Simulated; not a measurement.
# Cs2BN2: a trial structure relaxed, part 2 of 3

Where does this trial cell of Cs2BN2 go when cell and atoms are let free?

DFT PBE, scalar-relativistic, plane waves, PAW. The steps go on from the part before.

### Step 4. Rough relaxation on the coarse mesh

Input file input.yaml:

```yaml
crystal:
  lattice:
    - [4.3965088, 0.0, 0.0]
    - [-2.1982544, 3.80748831, 0.0]
    - [0.0, 0.0, 9.12821134]
  atoms:
    - { symbol: Cs, position: [0.0, 0.0, 0.73835172] }
    - { symbol: Cs, position: [0.0, 0.0, 0.26164828] }
    - { symbol: B, position: [0.0, 0.0, 0.0] }
    - { symbol: "N", position: [0.33333333, 0.66666667, 0.0] }
    - { symbol: "N", position: [0.66666667, 0.33333333, 0.0] }
basis:
  ecutwfc: 420
kpoints:
  mp_grid: { grid: [6, 6, 2] }
hamiltonian:
  xc: pbe
scf:
  occupations: { method: gaussian, width: 0.1 }
  lower_state_search: "off"
output:
  forces: true
  stress: true
  eigenvalues: true
relax:
  adjacent_minimum: "off"
  f_tol: 0.04
  max_steps: 70
  cell: { stress_tol: 0.4 }
```

Run with:

```console
> dft run input.yaml --threads 1 --pin off --max-ram 2048MiB --backend cpu --events-out ev --progress --plain --runs-dir out
```

The program printed:

```text
Warning: RAYON_NUM_THREADS=1 ignored (pool sized by the plan → 1); use --threads N
Engine: dft, aarch64-unknown-linux-gnu
Pseudopotentials: kind: paw
Pseudopotential: Cs, paw, valence charge 9, recommended cutoff 420 eV (normal), Cs.paw
Pseudopotential: B, paw, valence charge 3, recommended cutoff 420 eV (normal), B.paw
Pseudopotential: N, paw, valence charge 5, recommended cutoff 420 eV (normal), N.paw
Functional definition: PBE
  parameter kappa = 0.804
  parameter beta = 0.06672455060314922
  exchange = pbe_x(kappa = kappa, mu = beta*pi^2/3)
  correlation = pbe_c(beta = beta)
Crystal: 5 atoms, lattice volume = 152.803 Å³
Basis set: ecut = 420 eV, 3001 PW (Γ), exchange–correlation on 60×60×128 points (8 copies of the dense FFT grid, shifted against one another)
Bands: 21, of which v1, the nominal top of the filled ones, is band 16 counted from 1 (15 counted from 0)
Symmetry: 24 space group operations
Space group: P6/mmm (ITA 191), of the structure as read, at distance tolerance 5.3e-5 Å
k-points: 14 of 72
Non-local potential: Cs, projectors of the file, l = 0: 3, l = 1: 2, l = 2: 2, l = 3: 2
Non-local potential: B, projectors of the file, l = 0: 2, l = 1: 2, l = 2: 1
Non-local potential: N, projectors of the file, l = 0: 2, l = 1: 2, l = 2: 1
PAW form: soft (Blöchl's): semilocal exchange-correlation on the pseudo side does not see the compensation charge
PAW one-centre angular grid: Cs, 194 points (default); XC on 64 Gauss nodes
PAW one-centre angular grid: B, 110 points (default); XC on 64 Gauss nodes
PAW one-centre angular grid: N, 110 points (default); XC on 64 Gauss nodes
Initial density: superposition of atomic densities (neutral atoms: chi_scale 0, normalization atom), corrected by the library's trained network
Initial wavefunctions: pseudopotential atomic-orbital guess
Functional: x = pbe(κ = 0.804, μ = 0.2195149727645171), c = pbe(β = 0.06672455060314922)
SCF iter   1: F=—  HF=-12254.309735 eV  |F-HF|=—  |Δ(HF+E_count)|=         —  Δρ=3.01e-2  dr2=9.91e0  ethr=1.77e-3  ⟨swp⟩=8.4  Hψ=1631  notcnv=0
preconditioner: auto → LDOS  [metal: Δε(μ)=0.053 eV  Ē_g=8.375 eV  σ=0.100 eV  W_gap=0.29  n_scr=24 (ndim 8)  ℏωp=15.6 eV  f_vac=0.115  D(μ)=5.61/eV (n_scr^D=36)  β→1.0]
SCF iter   2: F=—  HF=-12253.554525 eV  |F-HF|=—  |Δ(HF+E_count)|=   7.55e-1  Δρ=1.48e-2  dr2=2.24e-1  ethr=1.77e-3  ⟨swp⟩=3.1  Hψ=672  notcnv=0  defer=9
SCF iter   3: F=—  HF=-12253.676858 eV  |F-HF|=—  |Δ(HF+E_count)|=   1.22e-1  Δρ=7.07e-3  dr2=3.21e-1  ethr=7.21e-4  ⟨swp⟩=2.1  Hψ=559  notcnv=0  defer=8
SCF iter   4: F=—  HF=-12253.656076 eV  |F-HF|=—  |Δ(HF+E_count)|=   2.08e-2  Δρ=1.43e-3  dr2=1.31e-2  ethr=7.21e-4  ⟨swp⟩=2.9  Hψ=481  notcnv=0  defer=8
SCF iter   5: F=—  HF=-12253.658045 eV  |F-HF|=—  |Δ(HF+E_count)|=   1.97e-3  Δρ=5.58e-4  dr2=1.25e-3  ethr=4.23e-5  ⟨swp⟩=2.1  Hψ=382  notcnv=0  defer=8
SCF iter   6: F=—  HF=-12253.658154 eV  |F-HF|=—  |Δ(HF+E_count)|=   1.09e-4  Δρ=2.90e-4  dr2=1.56e-4  ethr=4.03e-6  ⟨swp⟩=2.1  Hψ=447  notcnv=0  defer=8
SCF iter   7: F=—  HF=-12253.658277 eV  |F-HF|=—  |Δ(HF+E_count)|=   1.23e-4  Δρ=7.09e-5  dr2=2.86e-5  ethr=5.04e-7  ⟨swp⟩=2.0  Hψ=465  notcnv=0  defer=8
SCF iter   8: F=—  HF=-12253.658295 eV  |F-HF|=—  |Δ(HF+E_count)|=   1.83e-5  Δρ=1.73e-5  dr2=4.22e-6  ethr=9.23e-8  ⟨swp⟩=1.2  Hψ=297  notcnv=0  defer=8
SCF iter   9: F=-12253.658295 eV  HF=-12253.658295 eV  |F-HF|=5.20e-8  |Δ(HF+E_count)|=   2.05e-7  Δρ=4.39e-6  dr2=8.87e-8  ethr=3.23e-10  ⟨swp⟩=8.7  Hψ=1529  notcnv=0
SCF 1 converged in 9 iterations: F = -12253.658295 eV  dr2 = 8.87e-8
relax step   1: F+E_penalty+E_count = -12253.65829469 eV  Δ(F+E_penalty+E_count) = +0.000e0 eV  max|allowed force component| = 1.160e0 eV/Å  Δτ_max = 0.0000 Å  P = -3.699 GPa  Ω = 152.803 Å³  (9 SCF iters, dr2 threshold 1.00e-7 eV, accepted)
Crystal: 5 atoms, lattice volume = 141.662 Å³
Basis set: ecut = 420 eV, 2737 PW (Γ), exchange–correlation on 60×60×128 points (8 copies of the dense FFT grid, shifted against one another)
Initial density: handed on by an earlier stage of this run
Initial wavefunctions: those handed on with the density
SCF iter   1: F=—  HF=-12255.762215 eV  |F-HF|=—  |Δ(HF+E_count)|=         —  Δρ=3.61e-2  dr2=1.63e1  ethr=3.10e-3  ⟨swp⟩=6.6  Hψ=1581  notcnv=0
preconditioner: auto → Kerker (q_TF=auto, 2.118 Å⁻¹)  [metal: Δε(μ)=0.077 eV  Ē_g=8.563 eV  σ=0.100 eV  W_gap=0.37  n_scr=24 (ndim 8)  ℏωp=16.2 eV  f_vac=0.000  D(μ)=5.25/eV (n_scr^D=36)]
SCF iter   2: F=—  HF=-12255.032802 eV  |F-HF|=—  |Δ(HF+E_count)|=   7.29e-1  Δρ=1.33e-2  dr2=3.42e0  ethr=3.10e-3  ⟨swp⟩=2.2  Hψ=469  notcnv=0  defer=9
preconditioner: auto → Resta (q_TF=auto, 2.118 Å⁻¹)  ε∞=4.6  [insulator: Δε(μ)=0.131 eV  Ē_g=8.559 eV  σ=0.100 eV  W_gap=0.64  n_scr=24 (ndim 8)  ℏωp=16.2 eV  f_vac=0.000  D(μ)=2.94/eV (n_scr^D=22)  ε∞_Penn≈4.6]
SCF iter   3: F=—  HF=-12254.748607 eV  |F-HF|=—  |Δ(HF+E_count)|=   2.84e-1  Δρ=5.71e-3  dr2=8.35e-2  ethr=3.10e-3  ⟨swp⟩=2.8  Hψ=473  notcnv=0  defer=8
SCF iter   4: F=—  HF=-12254.737733 eV  |F-HF|=—  |Δ(HF+E_count)|=   1.09e-2  Δρ=1.49e-3  dr2=5.72e-3  ethr=2.69e-4  ⟨swp⟩=2.1  Hψ=464  notcnv=0  defer=8
SCF iter   5: F=—  HF=-12254.737482 eV  |F-HF|=—  |Δ(HF+E_count)|=   2.51e-4  Δρ=6.64e-4  dr2=1.08e-3  ethr=1.85e-5  ⟨swp⟩=2.8  Hψ=473  notcnv=0  defer=8
SCF iter   6: F=—  HF=-12254.737484 eV  |F-HF|=—  |Δ(HF+E_count)|=   1.58e-6  Δρ=1.86e-4  dr2=1.96e-4  ethr=3.50e-6  ⟨swp⟩=1.0  Hψ=285  notcnv=0  defer=8
SCF iter   7: F=—  HF=-12254.737483 eV  |F-HF|=—  |Δ(HF+E_count)|=   1.39e-6  Δρ=4.41e-5  dr2=1.16e-5  ethr=6.32e-7  ⟨swp⟩=1.3  Hψ=290  notcnv=0  defer=8
SCF iter   8: F=—  HF=-12254.737483 eV  |F-HF|=—  |Δ(HF+E_count)|=   1.64e-7  Δρ=8.29e-6  dr2=6.29e-7  ethr=3.75e-8  ⟨swp⟩=2.0  Hψ=371  notcnv=0  defer=8
SCF iter   9: F=-12254.737483 eV  HF=-12254.737483 eV  |F-HF|=9.99e-10  |Δ(HF+E_count)|=   5.68e-9  Δρ=2.36e-6  dr2=1.71e-8  ethr=1.61e-9  ⟨swp⟩=8.8  Hψ=1335  notcnv=0
SCF 2 converged in 9 iterations: F = -12254.737483 eV  dr2 = 1.71e-8
relax step   2: F+E_penalty+E_count = -12254.73748270 eV  Δ(F+E_penalty+E_count) = -1.079e0 eV  max|allowed force component| = 2.068e-1 eV/Å  Δτ_max = 0.1124 Å  P = -4.269 GPa  Ω = 141.662 Å³  energy of the carried Pulay correction = +8.233e-3 eV  (9 SCF iters, dr2 threshold 5.00e-7 eV, accepted)
Crystal: 5 atoms, lattice volume = 129.948 Å³
Basis set: ecut = 420 eV, 2563 PW (Γ), exchange–correlation on 60×60×128 points (8 copies of the dense FFT grid, shifted against one another)
SCF iter   1: F=—  HF=-12255.924214 eV  |F-HF|=—  |Δ(HF+E_count)|=         —  Δρ=2.04e-2  dr2=5.13e0  ethr=3.10e-3  ⟨swp⟩=6.9  Hψ=1524  notcnv=0
preconditioner: auto → Kerker (q_TF=auto, 2.149 Å⁻¹)  [metal: Δε(μ)=0.038 eV  Ē_g=8.853 eV  σ=0.100 eV  W_gap=0.21  n_scr=24 (ndim 8)  ℏωp=16.9 eV  f_vac=0.000  D(μ)=4.64/eV (n_scr^D=36)]
SCF iter   2: F=—  HF=-12255.652303 eV  |F-HF|=—  |Δ(HF+E_count)|=   2.72e-1  Δρ=1.13e-2  dr2=2.22e0  ethr=3.10e-3  ⟨swp⟩=1.2  Hψ=409  notcnv=0
SCF iter   3: F=—  HF=-12255.486613 eV  |F-HF|=—  |Δ(HF+E_count)|=   1.66e-1  Δρ=4.65e-3  dr2=7.70e-2  ethr=3.10e-3  ⟨swp⟩=2.4  Hψ=452  notcnv=0  defer=3
SCF iter   4: F=—  HF=-12255.479634 eV  |F-HF|=—  |Δ(HF+E_count)|=   6.98e-3  Δρ=1.50e-3  dr2=3.70e-3  ethr=2.48e-4  ⟨swp⟩=1.9  Hψ=395  notcnv=0  defer=8
SCF iter   5: F=—  HF=-12255.479717 eV  |F-HF|=—  |Δ(HF+E_count)|=   8.26e-5  Δρ=4.07e-4  dr2=1.59e-3  ethr=1.19e-5  ⟨swp⟩=1.6  Hψ=363  notcnv=0  defer=8
SCF iter   6: F=—  HF=-12255.479727 eV  |F-HF|=—  |Δ(HF+E_count)|=   1.04e-5  Δρ=2.85e-4  dr2=2.53e-4  ethr=5.14e-6  ⟨swp⟩=1.7  Hψ=299  notcnv=0  defer=8
SCF iter   7: F=—  HF=-12255.479662 eV  |F-HF|=—  |Δ(HF+E_count)|=   6.56e-5  Δρ=1.58e-4  dr2=7.24e-5  ethr=8.16e-7  ⟨swp⟩=1.9  Hψ=327  notcnv=0  defer=8
SCF iter   8: F=—  HF=-12255.479660 eV  |F-HF|=—  |Δ(HF+E_count)|=   2.09e-6  Δρ=7.15e-5  dr2=1.39e-5  ethr=2.34e-7  ⟨swp⟩=1.1  Hψ=285  notcnv=0  defer=8
SCF iter   9: F=—  HF=-12255.479659 eV  |F-HF|=—  |Δ(HF+E_count)|=   3.11e-7  Δρ=2.55e-5  dr2=1.40e-6  ethr=4.50e-8  ⟨swp⟩=1.3  Hψ=287  notcnv=0  defer=8
SCF iter  10: F=-12255.479659 eV  HF=-12255.479659 eV  |F-HF|=1.36e-8  |Δ(HF+E_count)|=   1.49e-7  Δρ=3.53e-6  dr2=3.15e-8  ethr=1.61e-9  ⟨swp⟩=7.8  Hψ=1290  notcnv=0
SCF 3 converged in 10 iterations: F = -12255.479659 eV  dr2 = 3.15e-8
relax step   3: F+E_penalty+E_count = -12255.47965922 eV  Δ(F+E_penalty+E_count) = -7.422e-1 eV  max|allowed force component| = 2.865e-2 eV/Å  Δτ_max = 0.0024 Å  P = -3.715 GPa  Ω = 129.948 Å³  energy of the carried Pulay correction = +1.759e-2 eV  (10 SCF iters, dr2 threshold 5.00e-7 eV, accepted)
[... 13 lines left out ...]
relax step   4: F+E_penalty+E_count = -12255.99261461 eV  Δ(F+E_penalty+E_count) = -5.130e-1 eV  max|allowed force component| = 5.012e-2 eV/Å  Δτ_max = 0.0126 Å  P = -1.884 GPa  Ω = 117.999 Å³  energy of the carried Pulay correction = +2.797e-2 eV  (9 SCF iters, dr2 threshold 5.00e-7 eV, accepted)
[... 13 lines left out ...]
relax step   5: F+E_penalty+E_count = -12256.05220184 eV  Δ(F+E_penalty+E_count) = -5.959e-2 eV  max|allowed force component| = 1.896e-2 eV/Å  Δτ_max = 0.0798 Å  P = +2.623 GPa  Ω = 108.828 Å³  energy of the carried Pulay correction = +3.659e-2 eV  (9 SCF iters, dr2 threshold 5.00e-7 eV, accepted)
[... 14 lines left out ...]
relax step   6: F+E_penalty+E_count = -12256.11321936 eV  Δ(F+E_penalty+E_count) = -6.102e-2 eV  max|allowed force component| = 2.324e-2 eV/Å  Δτ_max = 0.0059 Å  P = -0.122 GPa  Ω = 115.809 Å³  energy of the carried Pulay correction = +2.998e-2 eV  (9 SCF iters, dr2 threshold 5.00e-7 eV, accepted)
[... 12 lines left out ...]
relax step   7: F+E_penalty+E_count = -12256.11415056 eV  Δ(F+E_penalty+E_count) = -9.312e-4 eV  max|allowed force component| = 1.792e-2 eV/Å  Δτ_max = 0.0052 Å  P = -0.046 GPa  Ω = 115.301 Å³  energy of the carried Pulay correction = +3.045e-2 eV  (8 SCF iters, accepted)
Basis set: ecut = 420 eV, 2217 PW (Γ), exchange–correlation on 50×50×144 points (8 copies of the dense FFT grid, shifted against one another)
Initial wavefunctions: pseudopotential atomic-orbital guess (no wavefunctions were taken with the density)
iter 1 solved again at ethr=5.07e-6 eV; its pass at ethr=3.10e-3 eV (dr2=1.57e-3 eV) is discarded
SCF iter   1: F=—  HF=-12256.120610 eV  |F-HF|=—  |Δ(HF+E_count)|=         —  Δρ=4.47e-4  dr2=7.32e-5  ethr=5.07e-6  ⟨swp⟩=2.6  Hψ=2192  notcnv=0
preconditioner: auto → Kerker (q_TF=auto, 2.192 Å⁻¹)  [metal: Δε(μ)=0.009 eV  Ē_g=9.579 eV  σ=0.100 eV  W_gap=0.05  n_scr=24 (ndim 8)  ℏωp=18.0 eV  f_vac=0.000  D(μ)=4.47/eV (n_scr^D=38)]
SCF iter   2: F=—  HF=-12256.120827 eV  |F-HF|=—  |Δ(HF+E_count)|=   2.17e-4  Δρ=2.33e-4  dr2=2.20e-5  ethr=2.36e-7  ⟨swp⟩=1.9  Hψ=376  notcnv=0
SCF iter   3: F=—  HF=-12256.120896 eV  |F-HF|=—  |Δ(HF+E_count)|=   6.93e-5  Δρ=1.44e-5  dr2=1.38e-6  ethr=7.10e-8  ⟨swp⟩=2.0  Hψ=481  notcnv=0
SCF iter   4: F=—  HF=-12256.120894 eV  |F-HF|=—  |Δ(HF+E_count)|=   2.78e-6  Δρ=9.43e-6  dr2=7.90e-8  ethr=4.46e-9  ⟨swp⟩=1.1  Hψ=295  notcnv=0
SCF iter   5: F=—  HF=-12256.120894 eV  |F-HF|=—  |Δ(HF+E_count)|=   6.09e-8  Δρ=1.20e-6  dr2=3.33e-9  ethr=2.55e-10  ⟨swp⟩=2.0  Hψ=432  notcnv=0
SCF iter   6: F=-12256.120894 eV  HF=-12256.120894 eV  |F-HF|=6.38e-10  |Δ(HF+E_count)|=  1.84e-10  Δρ=4.52e-7  dr2=1.08e-9  ethr=1.03e-11  ⟨swp⟩=4.3  Hψ=1023  notcnv=0
SCF 8 converged in 6 iterations: F = -12256.120894 eV  dr2 = 1.08e-9
relax step   8: F+E_penalty+E_count = -12256.12089367 eV  Δ(F+E_penalty+E_count) = -6.743e-3 eV  max|allowed force component| = 2.071e-2 eV/Å  Δτ_max = 0.0000 Å  P = -0.012 GPa  Ω = 115.301 Å³  stress off target by 1.90e-1 GPa  SCF on the basis re-selected at this cell (its energy is not comparable with the rows above)  (6 SCF iters)
basis re-selected at this cell: Δ(F+E_penalty+E_count) = -6.743e-3 eV, ΔP = +0.034 GPa vs the last step (what re-selecting the basis moved, of the pressure what is left beyond the Pulay correction that the steps carried, after the strain that the cell walked since its last selection, with what the two solves' SCF thresholds leave and, on support functions, any second-order correction that the steps lacked; it is no measure of the basis error at this ecutwfc). The dense FFT grid was sized anew with the basis: this SCF ran on 25×25×72 points, the steps before it on 30×30×64, so part of this shift can come from that change (see relax.cell in the input reference). This SCF's stress stands 1.90e-1 GPa from its target on what of the cell is left free (relax.cell.stress_tol is 4.00e-1 GPa) and its largest allowed force component is 2.07e-2 eV/Å (relax.f_tol is 4.00e-2 eV/Å): within both
SCF converged after 6 iterations
Free energy (F): -12256.120894 eV
Harris-Foulkes:  -12256.120894 eV  (|F-HF|=6.38e-10)
Internal energy: -12256.098507 eV  (E = F + TS)
E sigma→0 (E₀):  -12256.109700 eV
Entropy (-TS):   -0.022387 eV (-4.477 meV/atom)
Fermi energy:    8.185126 eV
--- Per-component energies (eV) ---
  E_band       = -62.450928
  E_kinetic    = 570.895231
  E_local      = -1725.566280  (includes V_loc(G=0)·N_el)
  E_nonlocal   = 168.364984
  E_hartree    = 720.104036
  E_xc         = -496.702366
  E_vxc        = -438.534938  (∫ρ·V_xc dr)
  E_paw        = -10462.617320  (= ΣΔE_a)
  E_vpaw       = -77.819457  (= ΣTr[D̂ρ^β])
  E_aug_tail   = 0.000143  (compensation charges beyond the density's cutoff)
  E_ewald      = -1030.576934
  E_smearing   = -0.022387  (= −TS)
  E_closure    = -0.000000  (closes the sum)
  Σ components = -12256.120894   (vs F -12256.120894, Δ=0.00e0)
--- Forces (eV/Å), atoms counted from 1 ---
  atom   1  Cs    -0.00000000    -0.00000000     0.02071343
  atom   2  Cs     0.00000000     0.00000000    -0.02071343
  atom   3  B      0.00000000    -0.00000000     0.00000000
  atom   4  N      0.00000000    -0.00000000    -0.00000000
  atom   5  N     -0.00000000     0.00000000     0.00000000
  max |Σ_I F_I| component: 3.70e-17 eV/Å
--- Stress (GPa, compression-positive) ---
       -0.113162       0.000000      -0.000000
        0.000000      -0.113162       0.000000
       -0.000000       0.000000       0.190055
  P = ⅓ Tr σ = -0.0121 GPa (-0.121 kbar)
--- Band table (eV; the first three rows and the last of 14) ---
  k-point 0: bands = ["-16.0191", "-16.0013", "-8.7540", "-3.0090", "-2.6860", "-1.7706", "-1.3357", "-1.3357", "-1.3159", "-1.3159", "3.9141", "4.0889", "4.0889", "5.5715", "5.5715", "6.1168", "7.5149", "8.4159", "8.6449", "9.6588", "10.5971"]
  k-point 1: bands = ["-16.0116", "-16.0088", "-8.7525", "-3.1553", "-2.5142", "-1.7706", "-1.3293", "-1.3293", "-1.3224", "-1.3224", "3.7393", "4.0891", "4.0891", "5.5722", "5.5722", "6.4334", "7.6659", "8.3856", "8.6445", "8.6727", "11.7529"]
  k-point 2: bands = ["-15.9021", "-15.8860", "-8.4741", "-2.8593", "-2.6922", "-2.4714", "-2.1405", "-2.0929", "-1.5175", "-1.4917", "3.0938", "3.1547", "4.1716", "5.6947", "7.0378", "7.8006", "8.1640", "8.6261", "9.0887", "10.1029", "10.2992"]
  k-point 13: bands = ["-15.4462", "-15.4437", "-6.0242", "-6.0242", "-3.3721", "-3.3721", "-3.2439", "-3.2439", "-2.8466", "-2.3603", "0.2638", "5.8861", "5.8861", "6.2737", "6.2737", "8.2131", "9.1701", "9.8150", "9.8150", "11.1770", "11.1770"]
--- Relaxed structure (7 steps of the walk, 7 accepted, 1 SCFs on fresh bases) ---
  F+E_penalty+E_count = -12256.12089367 eV   max|allowed force component| = 2.071e-2 eV/Å   (the final SCF, on the basis selected at the relaxed cell)
  cell:  # Å, volume = 115.3014 Å³
    - [3.6349726556658233, -2.7875138229032727e-32, -2.5341034753666114e-33]
    - [-1.8174863278329116, 3.147978661868388, -4.885830500369615e-18]
    - [-5.2614092519987176e-33, -1.1713468238079342e-17, 10.076310568340865]
  atoms:
    - { symbol: Cs, position: [-4.136724157763317e-20, -8.273448315526364e-20, 0.7364867129801517] }
    - { symbol: Cs, position: [4.1367241577631915e-20, 8.273448315526345e-20, 0.26351328701984833] }
    - { symbol: B, position: [-2.2746530657443586e-34, 6.34391216024087e-35, 3.04063683254171e-19] }
    - { symbol: N, position: [0.33333333333333337, 0.6666666666666667, 3.0406368325417106e-19] }
    - { symbol: N, position: [0.6666666666666667, 0.33333333333333337, 3.040636832541708e-19] }
```

Wall time 25 s (1 thread of Arm Neoverse V2, shared host); peak memory 0.4 GiB.

Step by step:

```
step  energy from step 1 (eV/cell)  largest force component (eV/Å)  pressure (GPa)  volume (Å³)
   1                        0.0000                          1.1601           -3.70       152.80
   2                       -1.0792                          0.2068           -4.27       141.66
   3                       -1.8214                          0.0286           -3.72       129.95
   4                       -2.3343                          0.0501           -1.88       118.00
   5                       -2.3939                          0.0190            2.62       108.83
   6                       -2.4549                          0.0232           -0.12       115.81
   7                       -2.4559                          0.0179           -0.05       115.30
   8                       -2.4626                          0.0207           -0.01       115.30
```

Step 1 is the start. Step 8 repeats the geometry before it on a plane-wave basis chosen anew for that cell, so its energy need not be comparable with the rows above.

|  | before | after | change |
| --- | --- | --- | --- |
| a (Å) | 4.397 | 3.635 | -17.3 % |
| b (Å) | 4.397 | 3.635 | -17.3 % |
| c (Å) | 9.128 | 10.076 | +10.4 % |
| volume (Å³/atom) | 30.56 | 23.06 | -24.5 % |
| shortest distance (Å) | 2.388 | 2.099 | -12.1 % |
| space group (0.01 Å) | P6/mmm | P6/mmm | same |

Forces and stress were held to the start's 24 operations: a distortion of lower symmetry was not tested.

### Step 5. Spin check on a coarse mesh

Input file input.yaml:

```yaml
crystal:
  lattice:
    - [3.6349726557, 0.0, 0.0]
    - [-1.8174863278, 3.1479786619, 0.0]
    - [0.0, 0.0, 10.0763105683]
  atoms:
    - { symbol: Cs, position: [0.0, 0.0, 0.736486713] }
    - { symbol: Cs, position: [0.0, 0.0, 0.263513287] }
    - { symbol: B, position: [0.0, 0.0, 0.0] }
    - { symbol: "N", position: [0.3333333333, 0.6666666667, 0.0], spin: 1.0 }
    - { symbol: "N", position: [0.6666666667, 0.3333333333, 0.0], spin: 1.0 }
basis:
  ecutwfc: 420
kpoints:
  mp_grid: { grid: [6, 6, 2] }
hamiltonian:
  xc: pbe
scf:
  occupations: { method: gaussian, width: 0.1 }
  lower_state_search: "off"
output:
  forces: true
  stress: true
  eigenvalues: true
  populations: true
magnetization:
  spin_polarized: true
```

Run with:

```console
> dft run input.yaml --threads 1 --pin off --max-ram 2048MiB --backend cpu --events-out ev --progress --plain --runs-dir out
```

The program printed (excerpt; [...] marks lines left out):

```text
[...]
SCF converged after 21 iterations
Magnetization: -0.0508 μB (15.4746 up, 15.5254 down)
Absolute magnetization: 0.4293 μB (∫|ρ↑−ρ↓|, with the PAW one-centre terms)
Spin contamination: 0.1338 ħ² per cell (⟨S²⟩ above its minimum at these occupations)
[...]
       -0.000000      -0.132944       0.000000
        0.000000       0.000000       0.308571
  P = ⅓ Tr σ = 0.0142 GPa (0.142 kbar)
--- Band table (eV; the first three rows and the last of 28) ---
[... band rows left out ...]
[...]
--- Löwdin populations: 5 sites ---
  site symbol       q [e]    m [muB]
     0     Cs      8.2038    -0.0162
     1     Cs      8.2038    -0.0162
     2      B      3.0776    -0.1576
     3      N      5.4486     0.1003
     4      N      5.4486     0.1003
  spilling = 0.019923 (of n_electrons = 31.000000)
```

It took 9.6 s on 1 thread of Arm Neoverse V2, shared host; peak memory 0.38 GiB.

Site by site:

| atom | moment in the atom's sphere (μB) | Löwdin electrons |
| --- | --- | --- |
| Cs1 | -0.01 | 8.20 |
| Cs2 | -0.01 | 8.20 |
| B3 | -0.08 | 3.08 |
| N4 | 0.08 | 5.45 |
| N5 | 0.08 | 5.45 |

The Löwdin counts miss 0.62 of the 31 electrons, which the atomic orbitals do not span, so they are no charges.

The same cell is solved with trial moments on N. The largest site moment that stays is 0.08 μB and the cell's total 0.05 μB. The workflow keeps spin only above 0.25 μB on a site, so the next run goes without spin.

(Part 2 of 3 ends here.)
